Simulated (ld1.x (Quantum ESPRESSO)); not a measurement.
# Pseudopotential generation for P: PAW, PBE, part 2 of 2

Aim: build the potential from the settings below, then test how well it stands in for the atom: other configurations, scattering, ghost states and the plane-wave cutoff that it needs.

ld1.x (Quantum ESPRESSO) 7.5; PBE, scalar-relativistic. The steps go on from the part before.

### 3 Testing the new file in other configurations

P.test.in reads:

```
 &input
   title='P', zed=15., rel=1, dft='PBE', iswitch=2,
   config='[Ne] 3s2 3p3 3d-2'
 /
 &test
   file_pseudo='P.UPF', nconf=8,
   configts(1)='3s2 3p3',
   configts(2)='3s2 3p2',
   configts(3)='3s2 3p1',
   configts(4)='3s2 3p0',
   configts(5)='3s2 3p3.3',
   configts(6)='3s1 3p3',
   configts(7)='3s1 3p4',
   configts(8)='3s1 3p0'
 /
```

On the command line:

```console
$ ld1.x < P.test.in > P.test.out
```

P.test.out, the pseudopotential blocks, each with the warnings that came before it:

```text
     ---------------------- Testing the pseudopotential ----------------------

     P
     scalar relativistic calculation

     atomic number is 15.00   valence charge is  5.00
     dft =SLA  PW   PBX  PBC   lsd =0 sic =0 latt =0  beta=0.20 tr2=1.0E-14
     mesh =1147 r(mesh) = 101.18493 xmin = -7.00 dx = 0.01250

     n l     nl             e AE (Ry)        e PS (Ry)    De AE-PS (Ry)
     1 0     3S   1( 2.00)       -1.02672       -1.02673        0.00001
     2 1     3P   1( 3.00)       -0.40475       -0.40475       -0.00000

     eps = 1.5E-16  iter =  4

     Etot =    -683.805637 Ry,    -341.902819 Ha,   -9303.649656 eV
     Etotps =   -55.142189 Ry,     -27.571095 Ha,    -750.247708 eV

     Ekin =      17.106670 Ry,       8.553335 Ha,     232.748104 eV
     Encl =     -36.702554 Ry,     -18.351277 Ha,    -499.363691 eV
     Ehrt =      10.439841 Ry,       5.219920 Ha,     142.041272 eV
     Ecxc =     -45.986146 Ry,     -22.993073 Ha,    -625.673393 eV
     (Ecc =      -8.730571 Ry,      -4.365286 Ha,    -118.785475 eV)

     ---------------------- End of pseudopotential test ----------------------

     ---------------------- Testing the pseudopotential ----------------------

     P
     scalar relativistic calculation

     atomic number is 15.00   valence charge is  5.00
     dft =SLA  PW   PBX  PBC   lsd =0 sic =0 latt =0  beta=0.20 tr2=1.0E-14
     mesh =1147 r(mesh) = 101.18493 xmin = -7.00 dx = 0.01250

     n l     nl             e AE (Ry)        e PS (Ry)    De AE-PS (Ry)
     1 0     3S   1( 2.00)       -1.71157       -1.71151       -0.00006
     2 1     3P   1( 2.00)       -1.04479       -1.04476       -0.00003

     eps = 9.8E-15  iter =  7

     Etot =    -683.090526 Ry,    -341.545263 Ha,   -9293.920071 eV
     Etotps =   -54.427047 Ry,     -27.213524 Ha,    -740.517704 eV
     dEtot_ae =       0.715111 Ry
     dEtot_ps =       0.715142 Ry,   Delta E=      -0.000031 Ry

     Ekin =      16.353739 Ry,       8.176869 Ha,     222.503950 eV
     Encl =     -32.668736 Ry,     -16.334368 Ha,    -444.480800 eV
     Ehrt =       7.319531 Ry,       3.659765 Ha,      99.587287 eV
     Ecxc =     -45.431580 Ry,     -22.715790 Ha,    -618.128141 eV
     (Ecc =      -8.730571 Ry,      -4.365286 Ha,    -118.785475 eV)

     ---------------------- End of pseudopotential test ----------------------

     BEWARE! Errors in PS-KS equations
     Warning: n=2, l=1 expected 0 nodes, found 1
     ---------------------- Testing the pseudopotential ----------------------

     P
     scalar relativistic calculation

     atomic number is 15.00   valence charge is  5.00
     dft =SLA  PW   PBX  PBC   lsd =0 sic =0 latt =0  beta=0.20 tr2=1.0E-14
     mesh =1147 r(mesh) = 101.18493 xmin = -7.00 dx = 0.01250

     n l     nl             e AE (Ry)        e PS (Ry)    De AE-PS (Ry)
     1 0     3S   1( 2.00)       -2.49572       -2.50394        0.00822  !
     2 1     3P   1( 1.00)       -1.78418       -1.88155        0.09737  !

     eps = 5.2E-16  iter = 80

     Etot =    -681.683248 Ry,    -340.841624 Ha,   -9274.773073 eV
     Etotps =   -53.108906 Ry,     -26.554453 Ha,    -722.583482 eV
     dEtot_ae =       2.122390 Ry
     dEtot_ps =       2.033283 Ry,   Delta E=       0.089107 Ry

     Ekin =      14.379566 Ry,       7.189783 Ha,     195.643967 eV
     Encl =     -27.191025 Ry,     -13.595512 Ha,    -369.952739 eV
     Ehrt =       4.442059 Ry,       2.221030 Ha,      60.437292 eV
     Ecxc =     -44.739507 Ry,     -22.369753 Ha,    -608.712002 eV
     (Ecc =      -8.730571 Ry,      -4.365286 Ha,    -118.785475 eV)

     ---------------------- End of pseudopotential test ----------------------

     ---------------------- Testing the pseudopotential ----------------------

     P
     scalar relativistic calculation

     atomic number is 15.00   valence charge is  5.00
     dft =SLA  PW   PBX  PBC   lsd =0 sic =0 latt =0  beta=0.20 tr2=1.0E-14
     mesh =1147 r(mesh) = 101.18493 xmin = -7.00 dx = 0.01250

     n l     nl             e AE (Ry)        e PS (Ry)    De AE-PS (Ry)
     1 0     3S   1( 2.00)       -3.35247       -3.35654        0.00407
     2 1     3P   1( 0.00)       -2.59815       -2.60015        0.00201

     eps = 7.5E-15  iter =  8

     Etot =    -679.497469 Ry,    -339.748735 Ha,   -9245.034047 eV
     Etotps =   -50.830971 Ry,     -25.415486 Ha,    -691.590594 eV
     dEtot_ae =       4.308168 Ry
     dEtot_ps =       4.311218 Ry,   Delta E=      -0.003051 Ry

     Ekin =      11.516489 Ry,       5.758244 Ha,     156.689813 eV
     Encl =     -20.531102 Ry,     -10.265551 Ha,    -279.339875 eV
     Ehrt =       2.157385 Ry,       1.078693 Ha,      29.352722 eV
     Ecxc =     -43.973743 Ry,     -21.986872 Ha,    -598.293253 eV
     (Ecc =      -8.730571 Ry,      -4.365286 Ha,    -118.785475 eV)

     ---------------------- End of pseudopotential test ----------------------

     ---------------------- Testing the pseudopotential ----------------------

     P
     scalar relativistic calculation

     atomic number is 15.00   valence charge is  5.00
     dft =SLA  PW   PBX  PBC   lsd =0 sic =0 latt =0  beta=0.20 tr2=1.0E-14
     mesh =1147 r(mesh) = 101.18493 xmin = -7.00 dx = 0.01250

     n l     nl             e AE (Ry)        e PS (Ry)    De AE-PS (Ry)
     1 0     3S   1( 2.00)       -0.84720       -0.84722        0.00002
     2 1     3P   1( 3.30)       -0.23793       -0.23794        0.00001

     eps = 4.6E-15  iter = 14

     Etot =    -683.901687 Ry,    -341.950844 Ha,   -9304.956483 eV
     Etotps =   -55.238248 Ry,     -27.619124 Ha,    -751.554649 eV
     dEtot_ae =      -0.096050 Ry
     dEtot_ps =      -0.096058 Ry,   Delta E=       0.000008 Ry

     Ekin =      17.192943 Ry,       8.596471 Ha,     233.921902 eV
     Encl =     -37.673464 Ry,     -18.836732 Ha,    -512.573590 eV
     Ehrt =      11.364980 Ry,       5.682490 Ha,     154.628424 eV
     Ecxc =     -46.122706 Ry,     -23.061353 Ha,    -627.531385 eV
     (Ecc =      -8.730571 Ry,      -4.365286 Ha,    -118.785475 eV)

     ---------------------- End of pseudopotential test ----------------------

     ---------------------- Testing the pseudopotential ----------------------

     P
     scalar relativistic calculation

     atomic number is 15.00   valence charge is  5.00
     dft =SLA  PW   PBX  PBC   lsd =0 sic =0 latt =0  beta=0.20 tr2=1.0E-14
     mesh =1147 r(mesh) = 101.18493 xmin = -7.00 dx = 0.01250

     n l     nl             e AE (Ry)        e PS (Ry)    De AE-PS (Ry)
     1 0     3S   1( 1.00)       -1.76236       -1.76202       -0.00034
     2 1     3P   1( 3.00)       -1.08858       -1.08834       -0.00024

     eps = 5.8E-15  iter =  9

     Etot =    -682.420191 Ry,    -341.210095 Ha,   -9284.799698 eV
     Etotps =   -53.756750 Ry,     -26.878375 Ha,    -731.397842 eV
     dEtot_ae =       1.385446 Ry
     dEtot_ps =       1.385440 Ry,   Delta E=       0.000007 Ry

     Ekin =      15.749381 Ry,       7.874691 Ha,     214.281249 eV
     Encl =     -31.286206 Ry,     -15.643103 Ha,    -425.670518 eV
     Ehrt =       7.119855 Ry,       3.559928 Ha,      96.870563 eV
     Ecxc =     -45.339780 Ry,     -22.669890 Ha,    -616.879137 eV
     (Ecc =      -8.730571 Ry,      -4.365286 Ha,    -118.785475 eV)

     ---------------------- End of pseudopotential test ----------------------

     ---------------------- Testing the pseudopotential ----------------------

     P
     scalar relativistic calculation

     atomic number is 15.00   valence charge is  5.00
     dft =SLA  PW   PBX  PBC   lsd =0 sic =0 latt =0  beta=0.20 tr2=1.0E-14
     mesh =1147 r(mesh) = 101.18493 xmin = -7.00 dx = 0.01250

     n l     nl             e AE (Ry)        e PS (Ry)    De AE-PS (Ry)
     1 0     3S   1( 1.00)       -1.07856       -1.07855       -0.00001
     2 1     3P   1( 4.00)       -0.44625       -0.44622       -0.00004

     eps = 2.4E-15  iter =  9

     Etot =    -683.178392 Ry,    -341.589196 Ha,   -9295.115553 eV
     Etotps =   -54.514900 Ry,     -27.257450 Ha,    -741.713006 eV
     dEtot_ae =       0.627245 Ry
     dEtot_ps =       0.627289 Ry,   Delta E=      -0.000044 Ry

     Ekin =      16.453521 Ry,       8.226760 Ha,     223.861552 eV
     Encl =     -35.282198 Ry,     -17.641099 Ha,    -480.038765 eV
     Ehrt =      10.201731 Ry,       5.100865 Ha,     138.801615 eV
     Ecxc =     -45.887953 Ry,     -22.943977 Ha,    -624.337407 eV
     (Ecc =      -8.730571 Ry,      -4.365286 Ha,    -118.785475 eV)

     ---------------------- End of pseudopotential test ----------------------

     ---------------------- Testing the pseudopotential ----------------------

     P
     scalar relativistic calculation

     atomic number is 15.00   valence charge is  5.00
     dft =SLA  PW   PBX  PBC   lsd =0 sic =0 latt =0  beta=0.20 tr2=1.0E-14
     mesh =1147 r(mesh) = 101.18493 xmin = -7.00 dx = 0.01250

     n l     nl             e AE (Ry)        e PS (Ry)    De AE-PS (Ry)
     1 0     3S   1( 1.00)       -4.29705       -4.30741        0.01035  !
     2 1     3P   1( 0.00)       -3.50109       -3.51002        0.00894  !

     eps = 1.2E-15  iter =  7

     Etot =    -675.675139 Ry,    -337.837569 Ha,   -9193.028592 eV
     Etotps =   -47.001682 Ry,     -23.500841 Ha,    -639.490466 eV
     dEtot_ae =       8.130498 Ry
     dEtot_ps =       8.140507 Ry,   Delta E=      -0.010009 Ry

     Ekin =       6.528186 Ry,       3.264093 Ha,      88.820492 eV
     Encl =     -11.012104 Ry,      -5.506052 Ha,    -149.827307 eV
     Ehrt =       0.564003 Ry,       0.282002 Ha,       7.673653 eV
     Ecxc =     -43.081767 Ry,     -21.540884 Ha,    -586.157303 eV
     (Ecc =      -8.730571 Ry,      -4.365286 Ha,    -118.785475 eV)

     ---------------------- End of pseudopotential test ----------------------
```

1 test gave no usable energy difference (3s2 3p1).

Energies count from the reference configuration 3s2 3p3; the error is all-electron less pseudo. The frozen-core shift comes from a second all-electron run, not shown, with the core orbitals held at their reference shape; it is that run's ΔE less the relaxed one.

```csv
valence configuration,charge,ΔE all-electron (eV),error AE − PS (meV),frozen-core shift (meV)
3s2 3p2,+1,9.730,-0.4,+1.1
3s2 3p0,+3,58.616,-42,n/a
3s2 3p3.3,-0.3,-1.307,+0.1,n/a
3s1 3p3,+1,18.850,+0.1,n/a
3s1 3p4,0,8.534,-0.6,n/a
3s1 3p0,+4,110.621,-136,n/a
```

### 4 Scattering by logarithmic derivatives

Taken from the files of the generation run. The phase is arctan(r·u′/u) with u = r·R, unwrapped, with energies in Ry. A pole is an energy at which the radial function vanishes at the test radius. The pseudo phase is shifted by a multiple of π to meet the all-electron one at the reference energy. Levels narrower than the energy grid can be missing from the poles. The last column is the largest difference on the grid between −1 and +1 Ry.

```tsv
channel	radius (bohr)	reference (Ry)	poles AE	poles PS	window around the reference with phases within 0.05 rad (Ry)	largest difference near zero (rad)
s	1.51	-1.03	none	none	the whole range	0.000
p	1.51	-0.40	none	0.05	below 0.0	3.142
d	1.51	0.05	none	none	the whole range	0.000
```

Phases (rad) along the scan:

```csv
E (Ry),p AE,p PS,s AE,s PS
-3.00,1.121,1.117,0.967,0.974
-2.52,1.072,1.069,0.868,0.871
-2.04,1.009,1.007,0.728,0.729
-1.56,0.923,0.922,0.522,0.522
-1.08,0.804,0.804,0.225,0.225
-0.60,0.631,0.631,-0.153,-0.153
-0.12,0.375,0.374,-0.528,-0.528
0.36,0.021,-3.120,-0.818,-0.818
0.84,-0.376,-3.517,-1.019,-1.019
1.32,-0.713,-3.854,-1.157,-1.157
1.80,-0.952,-4.093,-1.255,-1.255
2.28,-1.115,-4.254,-1.327,-1.327
2.76,-1.228,-4.366,-1.382,-1.382
3.24,-1.309,-4.446,-1.426,-1.426
3.72,-1.371,-4.507,-1.462,-1.462
4.20,-1.419,-4.554,-1.492,-1.492
4.68,-1.458,-4.592,-1.518,-1.517
```

### 5 Cutoff and ghost test in a Bessel basis

A separate test, outside the generator: the pseudo-atom's Hamiltonian at the reference potential is diagonalised in spherical Bessel functions j_l(qr) that vanish at 20 bohr, with q² up to the cutoff.

All-electron valence levels (Ry): 3s -1.0267, 3p -0.4047. The lowest levels of each channel (Ry) by cutoff; the last column sums, over occupied levels, occupation times the distance from the level at 400 Ry. A positive value at high cutoff is not a bound level.

```csv
cutoff (Ry),s #1,s #2,p #1,d #1,f #1,Σ f·Δε (mRy)
8,-1.0112,-0.0279,-0.4002,0.0641,0.1143,44.6
12,-1.0232,-0.0283,-0.4019,0.0640,0.1143,15.4
15,-1.0259,-0.0283,-0.4023,0.0639,0.1143,8.8
21,-1.0271,-0.3400,-0.4035,0.0638,0.1143,4.5
25,-1.3159,-1.0259,-0.4042,0.0637,0.1143,3.3
35,-2.9656,-1.0263,-0.4047,0.0637,0.1143,1.1
40,-3.2848,-1.0265,-0.4047,0.0636,0.1143,0.7
50,-3.4746,-1.0266,-0.4047,0.0636,0.1143,0.3
400,-3.5102,-1.0267,-0.4047,0.0636,0.1143,0.0
```

The sum stays within 10 mRy from 15 Ry and within 1 mRy from 40 Ry. The sum leaves out empty levels, which can need more. Ghost test: ghost state, bound below the all-electron valence or empty levels of the same l: s at -47.8 eV.

### 6 Summary of results

The summary covers parts 1 to 2.

```
                                                quantity                                    value
               cutoffs for 10 and 1 mRy, occupied levels                          15 Ry and 40 Ry
                                            bound ghosts                           s at -47.76 eV
                            largest test error (AE − PS)  -136 meV, for 3s1 3p0 (1 test unsolved)
largest phase difference near zero energy, channels read                                3.142 rad
         lowest eigenvalue of the overlap (Bessel basis)                                0.581 (s)
```

It has a bound ghost (s), a state that the atom doesn't have, and that rules the file out. By total energies transferability is fair for so large an energy: the largest error is 136 meV on 110.6 eV, for 3s1 3p0. That test lies far up in energy; among those under 40 eV, nearer to bonding, the largest error is 0.6 meV. Of the tests 1 gave no usable energy difference, which is a warning in itself. It counts as soft on the atom at that tolerance, with 15 Ry needed at the looser tolerance. The tighter tolerance needs 40 Ry, and converged work needs a cutoff nearer that. The slowest occupied level is 3p: taken alone it needs 25 Ry to come within 1 mRy, against 15 Ry for 3s. Of the channels read, p scatters worst near zero energy, by up to 3.14 rad. A step near π is an extra or missing state, not a misfit of shape. The pseudo curves have a pole with no partner nearby in the atom's: p at 0.05 Ry. At positive energy that is a spurious or a displaced resonance. All of this concerns the isolated atom, not yet a solid.

The run behind this needed 5.7 s of wall time on one thread of Intel Xeon Platinum 8488C. The machine was shared with other jobs, which can slow a run.
